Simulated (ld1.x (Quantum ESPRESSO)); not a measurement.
# Mn: generating and testing a TM potential

Do these settings give a usable potential? It is generated, then checked for transferability, scattering, ghosts and hardness.

Program: ld1.x (Quantum ESPRESSO) 7.5. Reference atom: LDA (PW92), scalar-relativistic, spherical and spin-unpolarised. All values are calculated.

## (1) The atom and the settings

Typed settings, in words:

* element: manganese (Mn, Z = 25)
* type: norm-conserving Troullier–Martins (Kleinman–Bylander form)
* frozen core: [Ar]
* valence charge: 7
* reference configuration: 3d5 4s1 4p1
* partial waves: 4s (bound): rc 1.85 bohr; 3d (bound): rc 1.20 bohr; 4p (bound): rc 3.20 bohr
* local potential: the p channel
* core correction: a·sin(br)/r model core inside 0.75 bohr

The outer shells as boxes (Hund's rule for the drawing; the calculation is spin-unpolarised):

```
[Ar] core
3d [↑ ][↑ ][↑ ][↑ ][↑ ]
4s [↑ ]
4p [↑ ][  ][  ]
```

An earlier all-electron run gives the scale for the radii.

All-electron outer shells of the reference configuration (LDA (PW92), scalar-relativistic, ld1.x):

```csv
shell,level (eV),outermost node (bohr),outermost maximum (bohr)
3s,-87.03,0.34,0.74
3p,-56.11,0.31,0.75
3d,-8.56,–,0.75
4s,-6.28,1.05,2.44
4p,-2.24,1.16,3.26
```

## (2) The generation run

File Mn.in:

```
 &input
   title='Mn', zed=25., rel=1, dft='PW', iswitch=3,
   config='[Ar] 3d5 4s1 4p1',
   nld=3, rlderiv=3.50, eminld=-3.0, emaxld=5.0, deld=0.02
 /
 &inputp
   pseudotype=2, tm=.true., lloc=1,
   nlcc=.true., rcore=0.75,
   file_pseudopw='Mn.UPF', file_wfcaegen='ae.wfc', file_wfcncgen='nc.wfc', file_beta='beta', file_chi='chi'
 /
3
4S  1  0   1.00   0.00  1.85  1.85  0.0
3D  3  2   5.00   0.00  1.20  1.20  0.0
4P  2  1   1.00   0.00  3.20  3.20  0.0
 &test
   configts(1)='3d5 4s1 4p1'
 /
```

Started as:

```bash
$ ld1.x < Mn.in > Mn.out
```

The output, Mn.out (without the banner and most projector matrices):

```text
     Program LD1 v.7.5
     --------------------------- All-electron run ----------------------------

     Mn
     scalar relativistic calculation

     atomic number is 25.00
     dft =PW   lsd =0 sic =0 latt =0  beta=0.20 tr2=1.0E-14
     Exchange-correlation= PW
                           (   1   4   0   0   0   0   0)
     mesh =1187 r(mesh) = 100.09544 a.u. xmin = -7.00 dx = 0.01250
     1 Ry =  13.60569312 eV, c = 137.03599908

     n l     nl                  e(Ry)          e(Ha)          e(eV)
     1 0     1S 1( 2.00)      -471.5841      -235.7921     -6416.2290
     2 0     2S 1( 2.00)       -54.6643       -27.3321      -743.7451
     2 1     2P 1( 6.00)       -46.4006       -23.2003      -631.3120
     3 0     3S 1( 2.00)        -6.3963        -3.1981       -87.0258
     3 1     3P 1( 6.00)        -4.1240        -2.0620       -56.1099
     3 2     3D 1( 5.00)        -0.6295        -0.3147        -8.5644
     4 0     4S 1( 1.00)        -0.4617        -0.2308        -6.2816
     4 1     4P 1( 1.00)        -0.1646        -0.0823        -2.2393

     final scf error:  8.0E-16 reached in  28 iterations

     Etot =   -2311.994649 Ry,   -1155.997324 Ha,  -31456.289693 eV

     Ekin =    2336.367446 Ry,    1168.183723 Ha,   31787.898499 eV
     Encl =   -5520.949968 Ry,   -2760.474984 Ha,  -75116.351012 eV
     Eh   =     971.932853 Ry,     485.966427 Ha,   13223.820134 eV
     Exc  =     -99.344980 Ry,     -49.672490 Ha,   -1351.657315 eV

     normalization and overlap integrals

     s(1S/1S) =  1.000000  <r> =   0.0610  <r2> =    0.0050  r(max) =   0.0400
     s(2S/2S) =  1.000000  <r> =   0.2801  <r2> =    0.0927  r(max) =   0.2331
     s(2P/2P) =  1.000000  <r> =   0.2474  <r2> =    0.0753  r(max) =   0.1885
     s(3S/3S) =  1.000000  <r> =   0.8534  <r2> =    0.8415  r(max) =   0.7361
     s(3P/3P) =  1.000000  <r> =   0.9053  <r2> =    0.9681  r(max) =   0.7547
     s(3D/3D) =  1.000000  <r> =   1.2049  <r2> =    1.9457  r(max) =   0.7547
     s(4S/4S) =  1.000000  <r> =   2.9891  <r2> =   10.3575  r(max) =   2.4440
     s(4P/4P) =  1.000000  <r> =   4.1851  <r2> =   20.7714  r(max) =   3.2580

     ------------------------ End of All-electron run ------------------------

     --------------------- Generating NC pseudopotential ---------------------

      Generating local pot.: lloc=1, matching radius rcloc =   3.2000

      Computing core charge for nlcc:

       r > 0.75 : true rho core
       r < 0.75 : rho core = a sin(br)/r    a=  16.57  b=   2.79

      Integrated core pseudo-charge :   9.09

      Wfc   4S  rcut= 1.833  Using Troullier-Martins method

      Wfc   3D  rcut= 1.199  Using Troullier-Martins method

     ------------------- End of pseudopotential generation -------------------

     [... the all-electron block is printed once more ...]


     Computing logarithmic derivative in   3.48997
     Computing logarithmic derivative in   3.48997
     Computing the partial wave expansion
     R is outside the sphere for l=    0 j= 0.00
       no projector for channel:   1
     R is outside the sphere for l=    2 j= 0.00

     ---------------------- Testing the pseudopotential ----------------------

     Mn
     scalar relativistic calculation

     atomic number is 25.00   valence charge is  7.00
     dft =PW   lsd =0 sic =0 latt =0  beta=0.20 tr2=1.0E-14
     mesh =1187 r(mesh) = 100.09544 xmin = -7.00 dx = 0.01250

     n l     nl             e AE (Ry)        e PS (Ry)    De AE-PS (Ry)
     3 2     3D   1( 5.00)       -0.62948       -0.62947       -0.00000
     1 0     4S   1( 1.00)       -0.46169       -0.46169       -0.00000
     2 1     4P   1( 1.00)       -0.16458       -0.16458       -0.00000

     eps = 6.3E-15  iter = 11

     Etot =   -2311.994649 Ry,   -1155.997324 Ha,  -31456.289693 eV
     Etotps =   -45.059221 Ry,     -22.529611 Ha,    -613.061936 eV

     Ekin =      56.015433 Ry,      28.007717 Ha,     762.128795 eV
     Encl =     -47.624477 Ry,     -23.812238 Ha,    -647.964012 eV
     Ehrt =      26.939084 Ry,      13.469542 Ha,     366.524912 eV
     Ecxc =     -24.981346 Ry,     -12.490673 Ha,    -339.888526 eV
     (Ecc =     -15.133920 Ry,      -7.566960 Ha,    -205.907471 eV)
     Epseu=     -55.407916 Ry,     -27.703958 Ha,    -753.863105 eV

     ---------------------- End of pseudopotential test ----------------------
```

Wall time 2.3 s (1 thread of Neoverse-V2, shared host). This counts the later configuration tests of the new file too.

All-electron and pseudo partial waves u(r) = r·R(r), from the program's wave files:

| r (bohr) | 3d AE | 3d PS |
| --- | --- | --- |
| 0.160 | 0.1617 | 0.0591 |
| 0.320 | 0.5042 | 0.3539 |
| 0.480 | 0.7558 | 0.7360 |
| 0.640 | 0.8717 | 0.9298 |
| 0.800 | 0.8896 | 0.9260 |
| 0.960 | 0.8530 | 0.8592 |
| 1.120 | 0.7909 | 0.7909 |
| 1.280 | 0.7195 | 0.7195 |
| 1.440 | 0.6472 | 0.6472 |
| 1.600 | 0.5783 | 0.5783 |
| 1.760 | 0.5145 | 0.5145 |
| 1.920 | 0.4566 | 0.4566 |
| 2.080 | 0.4046 | 0.4046 |
| 2.240 | 0.3581 | 0.3581 |
| 2.400 | 0.3168 | 0.3168 |
| 2.560 | 0.2801 | 0.2801 |
| 2.720 | 0.2476 | 0.2476 |
| 2.880 | 0.2188 | 0.2188 |
| 3.040 | 0.1933 | 0.1933 |
| 3.200 | 0.1708 | 0.1708 |
| 3.360 | 0.1508 | 0.1508 |
| 3.520 | 0.1332 | 0.1332 |
| 3.680 | 0.1177 | 0.1177 |
| 3.840 | 0.1039 | 0.1039 |
| 4.000 | 0.0917 | 0.0917 |
| 4.160 | 0.0810 | 0.0810 |

(Continued in part 2 of 2.)
